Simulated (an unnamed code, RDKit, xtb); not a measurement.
# C2H11NSSi2: ranking a sample of isomers

A sample of isomers of C2H11NSSi2 is drawn. Aim: find which of them has the lowest free energy at 298.15 K, then its properties. The sample is small against all isomers, and the most stable one of this formula need not be in it.

Plan: many cheap relaxations first (GFN2-xTB), then density-functional screening, relaxation at B3LYP/def2-SVP, vibrations (at GFN2-xTB) and a final energy. The numbers are computed, not measured.

**1. Candidates**

Isomers were taken from a list of plausible structures; this is a sample, not all of them. That gives 11 candidates.

| label | SMILES | spin |
| --- | --- | --- |
| c043 | CS[Si@H](C)[SiH2]N | singlet |
| c218 | CN[SiH2][SiH2]SC | singlet |
| c264 | CN[SiH2]SC[SiH3] | singlet |
| c286 | C[SiH2]N[SiH2]SC | singlet |
| c290 | CS[SiH2]NC[SiH3] | singlet |
| c331 | CN(C)[SiH2]S[SiH3] | singlet |
| c360 | NCC[SiH2]S[SiH3] | singlet |
| c684 | [SiH3]N[SiH2]CCS | singlet |
| c707 | CN[SiH2]S[SiH2]C | singlet |
| c754 | CS[Si@H](N)C[SiH3] | singlet |
| c890 | CC[SiH2]S[SiH2]N | singlet |

Candidates are built by distance geometry, with a force field where one applies, in up to four conformers (letters a to d).

**2. First filter: tight binding**

All 43 starts are relaxed the same way. One of them, c218b (taken from a list of plausible isomers, embedded by distance geometry and MMFF94), in full:

Input file start.xyz:

```xyz
17
c218b
C     -0.917058     0.521293     2.268651
C      3.217071    -0.900275    -0.640333
N     -0.249433     0.015654     1.068476
S      2.255711    -0.460888    -2.104223
Si    -1.029298    -0.551857    -0.357433
Si     0.397951    -1.631314    -1.824768
H     -1.518215     1.399841     2.026091
H     -0.182277     0.798574     3.021794
H     -1.560009    -0.262103     2.709092
H      0.445943     0.771865     0.770867
H     -2.097364    -1.488748     0.113892
H     -1.676780     0.631092    -0.955970
H     -0.212628    -1.757467    -3.161421
H      0.863996    -2.949451    -1.298836
H      3.410168    -1.969751    -0.592223
H      2.709444    -0.610204     0.305339
H      4.161081    -0.379835    -0.697663
```

Run with:

```
$ xtb start.xyz --gfn 2 --opt
```

What it wrote, shortened:

```text
* xtb version 6.7.1
[...]
          :  # basis functions                  53          :
[...]
          :  # electrons                        38          :
[...]
          :  Hamiltonian                  GFN2-xTB          :
[...]
          :  net charge                          0          :
          :  unpaired electrons                  0          :
[...]
   *** convergence criteria satisfied after 14 iterations ***
[...]
   *** GEOMETRY OPTIMIZATION CONVERGED AFTER 39 ITERATIONS ***
[...]
   *** convergence criteria satisfied after 3 iterations ***
[...]
         ::                     SUMMARY                     ::
         :::::::::::::::::::::::::::::::::::::::::::::::::::::
         :: total energy             -19.544337474703 Eh    ::
         :: gradient norm              0.000791467753 Eh/a0 ::
         :: HOMO-LUMO gap              3.828929738266 eV    ::
         ::.................................................::
         :: SCC energy               -19.751499957258 Eh    ::
         :: -> isotropic ES            0.035760944504 Eh    ::
         :: -> anisotropic ES          0.003717245520 Eh    ::
         :: -> anisotropic XC          0.008695480297 Eh    ::
         :: -> dispersion             -0.013325393603 Eh    ::
         :: repulsion energy           0.207162482555 Eh    ::
         :: add. restraining           0.000000000000 Eh    ::
         :: total charge              -0.000000000000 e     ::
         :::::::::::::::::::::::::::::::::::::::::::::::::::::
[...]
        19        2.0000           -0.3529299              -9.6037 (HOMO)
        20                         -0.2122193              -5.7748 (LUMO)
[...]
     #   Z          covCN         q      C6AA      α(0)
     1   6          3.714    -0.022    21.090     6.562
     2   6          3.746    -0.044    21.427     6.603
     3   7          2.588    -0.332    28.557     7.937
     4  16          1.844    -0.377   157.603    21.130
     5  14          3.628     0.401   100.222    19.207
     6  14          3.657     0.409    99.732    19.143
     7   1          0.924     0.020     2.734     2.586
     8   1          0.924     0.036     2.498     2.472
     9   1          0.925     0.033     2.547     2.496
    10   1          0.861     0.149     1.409     1.860
    11   1          0.916    -0.102     5.644     3.716
    12   1          0.914    -0.109     5.910     3.803
    13   1          0.920    -0.098     5.501     3.668
    14   1          0.918    -0.106     5.763     3.755
[...]
     #   Z sym  total        # sym  WBO       # sym  WBO       # sym  WBO
 ---------------------------------------------------------------------------
     1   6      3.983 --     3      1.039     9      0.992     8      0.982
                             7      0.981
     2   6      3.981 --     4      1.010    15      0.990    17      0.984
                            16      0.984
     3   7      3.266 --     5      1.155     1      1.039    10      0.960
     4  16      2.093 --     2      1.010     6      0.955
     5  14      3.824 --     3      1.155    11      0.887    12      0.885
                             6      0.788
     6  14      3.642 --     4      0.955    13      0.895    14      0.893
                             5      0.788
     7   1      0.999 --     1      0.981
     8   1      0.999 --     1      0.982
     9   1      0.999 --     1      0.992
[...]
molecular dipole:
                 x           y           z       tot (Debye)
 q only:       -0.824      -0.255       0.597
   full:       -0.849      -0.215       0.877       3.151
molecular quadrupole (traceless):
[...]
          | TOTAL ENERGY              -19.544337474703 Eh   |
          | GRADIENT NORM               0.000791467753 Eh/α |
          | HOMO-LUMO GAP               3.828929738266 eV   |
           -------------------------------------------------
[...]
```

Hardware: 4 threads of Arm Neoverse V1, shared host.

**3. The minima found**

43 of the 43 relaxations converged; 1 ended on a minimum already found. 42 distinct structures remain, the lowest 22 here:

| label | start | SMILES after | spin | energy (kcal/mol) |
| --- | --- | --- | --- | --- |
| c331c | drawn | CN(C)[SiH2]S[SiH3] | singlet | 0.0 |
| c331b | drawn | CN(C)[SiH2]S[SiH3] | singlet | 0.3 |
| c331a | drawn | CN(C)[SiH2]S[SiH3] | singlet | 2.2 |
| c707d | drawn | CN[SiH2]S[SiH2]C | singlet | 7.1 |
| c707c | drawn | CN[SiH2]S[SiH2]C | singlet | 7.2 |
| c890d | drawn | CC[SiH2]S[SiH2]N | singlet | 8.5 |
| c890b | drawn | CC[SiH2]S[SiH2]N | singlet | 9.2 |
| c707b | drawn | CN[SiH2]S[SiH2]C | singlet | 9.4 |
| c707a | drawn | CN[SiH2]S[SiH2]C | singlet | 9.5 |
| c890a | drawn | CC[SiH2]S[SiH2]N | singlet | 9.7 |
| c286c | drawn | C[SiH2]N[SiH2]SC | singlet | 9.8 |
| c890c | drawn | CC[SiH2]S[SiH2]N | singlet | 10.0 |
| c286b | drawn | C[SiH2]N[SiH2]SC | singlet | 10.8 |
| c286d | drawn | C[SiH2]N[SiH2]SC | singlet | 10.9 |
| c360c | drawn | NCC[SiH2]S[SiH3] | singlet | 25.9 |
| c684a | drawn | [SiH3]N[SiH2]CCS | singlet | 26.2 |
| c360d | drawn | NCC[SiH2]S[SiH3] | singlet | 26.3 |
| c684c | drawn | [SiH3]N[SiH2]CCS | singlet | 26.4 |
| c684b | drawn | [SiH3]N[SiH2]CCS | singlet | 26.7 |
| c360b | drawn | NCC[SiH2]S[SiH3] | singlet | 26.7 |
| c684d | drawn | [SiH3]N[SiH2]CCS | singlet | 27.0 |
| c360a | drawn | NCC[SiH2]S[SiH3] | singlet | 28.4 |

**4. Screening with a density functional**

A choice of the minima (the low ones first, few conformers of a pattern, up to a cap) and the lowest that fell apart get a single point at r2SCAN-D4/def2-SVP on the tight-binding geometry, and one at HF/STO-3G for comparison. The lowest singlets are also tried as triplets at the same geometry (label ending in t). Within 30 kcal/mol but not screened, among others: c331a, c707b, c707a, c890a, c890c, c286d, c684b, c360b, c684d, c360a and 2 more. The first, c331c:

Input file input.yaml:

```yaml
crystal:
  periodic: [false, false, false]
  atoms:
    - {symbol: C, position_ang: [1.995519, 0.944490, 1.441172]}
    - {symbol: C, position_ang: [1.753653, -0.977899, 2.852663]}
    - {symbol: N, position_ang: [1.197679, -0.216154, 1.762281]}
    - {symbol: S, position_ang: [-0.795584, 0.561042, -0.540349]}
    - {symbol: Si, position_ang: [0.150400, -0.969764, 0.634292]}
    - {symbol: Si, position_ang: [-1.984303, 1.625008, 0.886101]}
    - {symbol: H, position_ang: [2.034344, 1.616305, 2.303650]}
    - {symbol: H, position_ang: [1.553749, 1.473804, 0.600641]}
    - {symbol: H, position_ang: [3.021863, 0.665988, 1.177881]}
    - {symbol: H, position_ang: [2.738325, -1.386420, 2.598038]}
    - {symbol: H, position_ang: [1.092193, -1.803447, 3.099454]}
    - {symbol: H, position_ang: [1.866265, -0.337690, 3.731473]}
    - {symbol: H, position_ang: [-0.851766, -1.673264, 1.428012]}
    - {symbol: H, position_ang: [0.738682, -1.823333, -0.397597]}
    - {symbol: H, position_ang: [-2.619616, 2.650624, 0.076721]}
    - {symbol: H, position_ang: [-2.945765, 0.700047, 1.475530]}
    - {symbol: H, position_ang: [-1.121419, 2.193722, 1.915222]}
basis:
  gaussian:
    orbitals: def2-SVP
hamiltonian:
  xc: {name: r2SCAN}
  dispersion: d4
scf:
  lower_state_search: "off"
```

Run with:

```
$ dft run input.yaml --threads 4 --pin off --max-ram 7830MiB --events-out events.jsonl --progress --plain --runs-dir runs
```

What it wrote, shortened:

```text
Warning: RAYON_NUM_THREADS=4 ignored (pool sized by the plan → 4); use --threads N
Functional definition: r2SCAN
  name "r2SCAN"
[...]
1723 factors; their error is unknown
[...]
mean field -30319.97245948 eV, -1114.2384362702 hartree, gradient 6.6e-6 eV, S^2 0.000000; 0 other end points of the search recorded, 0 dependent functions left out
reference -30319.97247214 eV, -1114.2384367357 hartree; 37, 37 occupied and 114, 114 virtual orbitals, 1723 factors
Total energy: -30320.09988049 eV, -1114.2431189062 hartree
Checks for a lower state left out: stability, starts, cluster_reference, orbital_swaps, neighbouring_geometries, increment
```

Run time: 3 s. Hardware: 4 threads of Arm Neoverse V1, shared host; peak memory 0.2 GiB.

Relative energies in kcal/mol, each column from its lowest structure that stays in one piece:

| label | SMILES | spin | GFN2-xTB | HF/STO-3G | r2SCAN-D4/def2-SVP |
| --- | --- | --- | --- | --- | --- |
| c890d | CC[SiH2]S[SiH2]N | singlet | 8.5 | 3.4 | 0.0 |
| c890b | CC[SiH2]S[SiH2]N | singlet | 9.2 | 2.7 | 0.9 |
| c286b | C[SiH2]N[SiH2]SC | singlet | 10.8 | 0.0 | 5.6 |
| c286c | C[SiH2]N[SiH2]SC | singlet | 9.8 | 0.5 | 7.5 |
| c707c | CN[SiH2]S[SiH2]C | singlet | 7.2 | 5.6 | 8.5 |
| c707d | CN[SiH2]S[SiH2]C | singlet | 7.1 | 5.5 | 8.5 |
| c331c | CN(C)[SiH2]S[SiH3] | singlet | 0.0 | 15.8 | 21.4 |
| c331b | CN(C)[SiH2]S[SiH3] | singlet | 0.3 | 17.5 | 24.2 |
| c360c | NCC[SiH2]S[SiH3] | singlet | 25.9 | 22.9 | 26.2 |
| c360d | NCC[SiH2]S[SiH3] | singlet | 26.3 | 23.7 | 26.4 |
| c684a | [SiH3]N[SiH2]CCS | singlet | 26.2 | 24.0 | 30.7 |
| c684c | [SiH3]N[SiH2]CCS | singlet | 26.4 | 25.3 | 30.8 |
| c264a | CN[SiH2]SC[SiH3] | singlet | 28.6 | 27.9 | 36.2 |
| c264c | CN[SiH2]SC[SiH3] | singlet | 28.5 | 28.6 | 37.5 |
| c290c | CS[SiH2]NC[SiH3] | singlet | 29.5 | 28.5 | 37.8 |
| c290b | CS[SiH2]NC[SiH3] | singlet | 29.5 | 28.8 | 39.9 |
| c890dt | CC[SiH2]S[SiH2]N | triplet | – | – | 137.5 |
| c286bt | C[SiH2]N[SiH2]SC | triplet | – | – | 137.6 |

Measured from c890d, GFN2-xTB misplaces c331b by 32 kcal/mol against r2SCAN-D4/def2-SVP, so minima dropped on its energies alone could hide the lowest isomer.

**5. Relaxing the best candidates**

3 candidates are relaxed at B3LYP/def2-SVP (chosen among the lowest in one piece, one conformer a pattern). The first, c890d:

Input file input.yaml:

```yaml
crystal:
  periodic: [false, false, false]
  atoms:
    - {symbol: C, position_ang: [1.948573, 1.426157, 0.433595]}
    - {symbol: C, position_ang: [2.015245, 0.324536, 1.486800]}
    - {symbol: "N", position_ang: [-1.224903, 1.134579, 2.592975]}
    - {symbol: S, position_ang: [-0.834212, -1.067581, 0.423512]}
    - {symbol: Si, position_ang: [1.246684, -1.309329, 0.889987]}
    - {symbol: Si, position_ang: [-1.717715, -0.486927, 2.298538]}
    - {symbol: H, position_ang: [0.920121, 1.592709, 0.119239]}
    - {symbol: H, position_ang: [2.344372, 2.362952, 0.823579]}
    - {symbol: H, position_ang: [2.526890, 1.152072, -0.446240]}
    - {symbol: H, position_ang: [1.497689, 0.661638, 2.387363]}
    - {symbol: H, position_ang: [3.056387, 0.156690, 1.766369]}
    - {symbol: H, position_ang: [1.364743, -2.331371, 1.929067]}
    - {symbol: H, position_ang: [1.804807, -1.753160, -0.380293]}
    - {symbol: H, position_ang: [-3.136631, -0.738361, 2.071823]}
    - {symbol: H, position_ang: [-1.166362, -1.282384, 3.387942]}
    - {symbol: H, position_ang: [-1.578049, 1.611528, 3.406386]}
    - {symbol: H, position_ang: [-1.174221, 1.772751, 1.813606]}
basis:
  gaussian:
    orbitals: def2-SVP
relax:
  f_tol: 0.006
scf:
  lower_state_search: off
hamiltonian:
  xc: {name: B3LYP}
total_charge: 0
```

Run with:

```
$ dft run input.yaml --threads 4 --pin off --max-ram 7830MiB --events-out events.jsonl --progress --plain --runs-dir runs
```

What it wrote, shortened:

```text
Warning: RAYON_NUM_THREADS=4 ignored (pool sized by the plan → 4); use --threads N
[...]
Functional definition: B3LYP
  name "B3LYP"
[...]
1614 factors; integrals over basis functions are off by at most 6.2e-4 eV
[...]
mean field -30326.84369044 eV, -1114.4909493507 hartree, gradient 4.2e-6 eV, S^2 0.000000; 0 other end points of the search recorded, 0 dependent functions left out
[...]
reference -30326.84400245 eV, -1114.4909608167 hartree; 37, 37 occupied and 114, 114 virtual orbitals, 1614 factors
relax step   1: F+E_penalty+E_count = -30326.84369044 eV  Δ(F+E_penalty+E_count) = +0.000e0 eV  max|allowed force component| = 7.799e-1 eV/Å  Δτ_max = 0.0000 Å  (15 SCF iters, accepted)
[...]
relax step   8: F+E_penalty+E_count = -30327.01076445 eV  Δ(F+E_penalty+E_count) = -2.225e-3 eV  max|allowed force component| = 2.627e-2 eV/Å  Δτ_max = 0.0432 Å  (18 SCF iters, accepted)
[...]
Atom 8 at     2.746696     0.917538    -0.719899 Å, force     0.000248    -0.000101    -0.000217 eV/Å
Atom 9 at     1.475391     1.112725     2.112315 Å, force    -0.000014     0.000184     0.000335 eV/Å
Atom 10 at     3.050643     0.392326     1.757053 Å, force     0.000651    -0.000442     0.000265 eV/Å
Atom 11 at     1.196083    -1.830646     2.432517 Å, force    -0.000320    -0.000155     0.000486 eV/Å
Atom 12 at     1.960936    -1.932854     0.126533 Å, force     0.000412    -0.000704    -0.000772 eV/Å
Atom 13 at    -3.310950    -0.361231     1.621710 Å, force     0.000317     0.000147     0.000009 eV/Å
Atom 14 at    -1.898758    -1.702360     3.090819 Å, force    -0.000131     0.000917    -0.000668 eV/Å
Atom 15 at    -1.231711     0.752622     4.036980 Å, force     0.000569     0.001386    -0.003078 eV/Å
Atom 16 at    -1.281595     1.725745     2.665396 Å, force    -0.000232     0.001273    -0.000542 eV/Å
Dipole moment:     0.088043     0.404823     0.440779 e Å
Checks for a lower state left out: stability, starts, cluster_reference, orbital_swaps, neighbouring_geometries, increment
```

Wall time 81 s (4 threads of Arm Neoverse V1, shared host); peak memory 0.39 GiB.

Energy change by step (eV): 0.0000, -0.1243, -0.1423, -0.1498, -0.1546, -0.1556, -0.1648, -0.1671, -0.1700, -0.1656, -0.1749, -0.1764, -0.1807, -0.1757, -0.1841, -0.1854, -0.1864, -0.1876, -0.1877, -0.1881, -0.1882, -0.1883, -0.1884, -0.1884, -0.1885, -0.1885, -0.1885, -0.1885, -0.1885.

After the run. Bond lengths: C1–C2 1.534 Å, C2–Si5 1.890 Å, S4–Si5 2.178 Å, N3–Si6 1.732 Å, S4–Si6 2.162 Å, C1–H7 1.102 Å, C1–H8 1.103 Å, C1–H9 1.103 Å, C2–H10 1.103 Å, C2–H11 1.106 Å, Si5–H12 1.493 Å, Si5–H13 1.492 Å, Si6–H14 1.492 Å, Si6–H15 1.490 Å, N3–H16 1.015 Å, N3–H17 1.015 Å. Some angles: C1–C2–Si5 115.3°, C2–Si5–S4 112.9°, Si5–S4–Si6 101.0°, N3–Si6–S4 112.0°, C1–C2–H10 110.9°, C1–C2–H11 110.7°, Si5–C2–H10 106.5°, Si5–C2–H11 106.7°, C2–C1–H7 111.2°, C2–C1–H8 111.5°.

**6. Ranking at B3LYP/def2-SVP**

| label | spin | r2SCAN-D4/def2-SVP (kcal/mol) | B3LYP/def2-SVP, relaxed (kcal/mol) | time |
| --- | --- | --- | --- | --- |
| c890d | singlet | 0.0 | 0.0 | 81 s |
| c286b | singlet | 5.6 | 2.9 | 2.5 min |
| c707c | singlet | 8.5 | 4.4 | 2.5 min |

c890d: Bond lengths: C1–C2 1.534 Å, C2–Si5 1.890 Å, S4–Si5 2.178 Å, N3–Si6 1.732 Å, S4–Si6 2.162 Å, C1–H7 1.102 Å, C1–H8 1.103 Å, C1–H9 1.103 Å, C2–H10 1.103 Å, C2–H11 1.106 Å, Si5–H12 1.493 Å, Si5–H13 1.492 Å, Si6–H14 1.492 Å, Si6–H15 1.490 Å, N3–H16 1.015 Å, N3–H17 1.015 Å. Some angles: C1–C2–Si5 115.3°, C2–Si5–S4 112.9°, Si5–S4–Si6 101.0°, N3–Si6–S4 112.0°, C1–C2–H10 110.9°, C1–C2–H11 110.7°, Si5–C2–H10 106.5°, Si5–C2–H11 106.7°, C2–C1–H7 111.2°, C2–C1–H8 111.5°.

c286b: Bond lengths: C2–S4 1.840 Å, C1–Si5 1.884 Å, N3–Si5 1.755 Å, N3–Si6 1.742 Å, S4–Si6 2.155 Å, C1–H7 1.103 Å, C1–H8 1.102 Å, C1–H9 1.103 Å, Si5–H10 1.491 Å, Si5–H11 1.496 Å, N3–H12 1.020 Å, Si6–H13 1.492 Å, Si6–H14 1.490 Å, C2–H15 1.100 Å, C2–H16 1.099 Å, C2–H17 1.099 Å. Some angles: C2–S4–Si6 101.1°, C1–Si5–N3 113.2°, Si5–N3–Si6 131.0°, N3–Si6–S4 113.2°, S4–C2–H15 111.2°, S4–C2–H16 106.8°, S4–C2–H17 111.0°, C1–Si5–H10 110.1°, C1–Si5–H11 108.4°, N3–Si5–H10 106.7°.

c707c: Bond lengths: C1–N3 1.454 Å, N3–Si5 1.727 Å, S4–Si5 2.184 Å, C2–Si6 1.883 Å, S4–Si6 2.167 Å, C1–H7 1.107 Å, C1–H8 1.102 Å, C1–H9 1.103 Å, N3–H10 1.016 Å, Si5–H11 1.489 Å, Si5–H12 1.487 Å, Si6–H13 1.496 Å, Si6–H14 1.491 Å, C2–H15 1.101 Å, C2–H16 1.103 Å, C2–H17 1.101 Å. Some angles: C1–N3–Si5 125.0°, N3–Si5–S4 117.3°, Si5–S4–Si6 101.3°, C2–Si6–S4 112.3°, C1–N3–H10 113.5°, Si5–N3–H10 116.7°, N3–C1–H7 113.8°, N3–C1–H8 109.8°, N3–C1–H9 111.0°, N3–Si5–H11 106.0°.

**7. Harmonic analysis of the finalists**

The lowest few in one piece go on as finalists. In this search the thermal terms come from GFN2-xTB at its own nearest minimum. The first, c890d:

Input file start.xyz:

```xyz
17
c890d
C      2.145847     1.422033     0.054925
C      2.046051     0.579094     1.333100
N     -1.263731     0.775743     3.022621
S     -0.803962    -0.968906     0.333811
Si     1.220194    -1.108362     1.125656
Si    -1.924392    -0.558362     2.136992
H      1.149830     1.611858    -0.376670
H      2.616845     2.399537     0.250389
H      2.746696     0.917538    -0.719899
H      1.475391     1.112725     2.112315
H      3.050643     0.392326     1.757053
H      1.196083    -1.830646     2.432517
H      1.960936    -1.932854     0.126533
H     -3.310950    -0.361231     1.621710
H     -1.898758    -1.702360     3.090819
H     -1.231711     0.752622     4.036980
H     -1.281595     1.725745     2.665396
```

Run with:

```
$ xtb start.xyz --gfn 2 --ohess tight
```

What it wrote, shortened:

```text
* xtb version 6.7.1
[...]
          :  # basis functions                  53          :
[...]
          :  # electrons                        38          :
[...]
          :  Hamiltonian                  GFN2-xTB          :
[...]
          :  net charge                          0          :
          :  unpaired electrons                  0          :
[...]
   *** convergence criteria satisfied after 15 iterations ***
[...]
   *** GEOMETRY OPTIMIZATION CONVERGED AFTER 39 ITERATIONS ***
[...]
   *** convergence criteria satisfied after 3 iterations ***
[...]
         ::                     SUMMARY                     ::
         :::::::::::::::::::::::::::::::::::::::::::::::::::::
         :: total energy             -19.585459373117 Eh    ::
         :: gradient norm              0.000082788026 Eh/a0 ::
         :: HOMO-LUMO gap              4.615337438318 eV    ::
         ::.................................................::
         :: SCC energy               -19.804876376769 Eh    ::
         :: -> isotropic ES            0.050250778983 Eh    ::
         :: -> anisotropic ES          0.004517633139 Eh    ::
         :: -> anisotropic XC          0.006175324855 Eh    ::
         :: -> dispersion             -0.014040104676 Eh    ::
         :: repulsion energy           0.219417003653 Eh    ::
         :: add. restraining           0.000000000000 Eh    ::
         :: total charge               0.000000000000 e     ::
         :::::::::::::::::::::::::::::::::::::::::::::::::::::
[...]
        19        2.0000           -0.3582070              -9.7473 (HOMO)
        20                         -0.1885962              -5.1320 (LUMO)
[...]
molecular dipole:
                 x           y           z       tot (Debye)
 q only:        0.069       0.417       0.897
   full:        0.235       0.828       1.171       3.693
molecular quadrupole (traceless):
[...]
          | TOTAL ENERGY              -19.585459373122 Eh   |
          | TOTAL ENTHALPY            -19.447481759612 Eh   |
          | TOTAL FREE ENERGY         -19.495973870223 Eh   |
          | GRADIENT NORM               0.000082821096 Eh/α |
[...]
```

Hardware: 4 threads of Arm Neoverse V1, shared host.

**8. Thermal terms of the finalists**

As xtb prints them, at 298.15 K, with its own treatment of low modes:

| label | SMILES | spin | lowest mode (cm⁻¹) | zero-point (kcal/mol) | G − E (kcal/mol) |
| --- | --- | --- | --- | --- | --- |
| c890d | CC[SiH2]S[SiH2]N | singlet | 35 | 79.0 | 56.2 |
| c286b | C[SiH2]N[SiH2]SC | singlet | 17 | 77.6 | 53.9 |
| c707c | CN[SiH2]S[SiH2]C | singlet | 21 | 78.5 | 55.0 |

(Continued in part 2 of 2.)
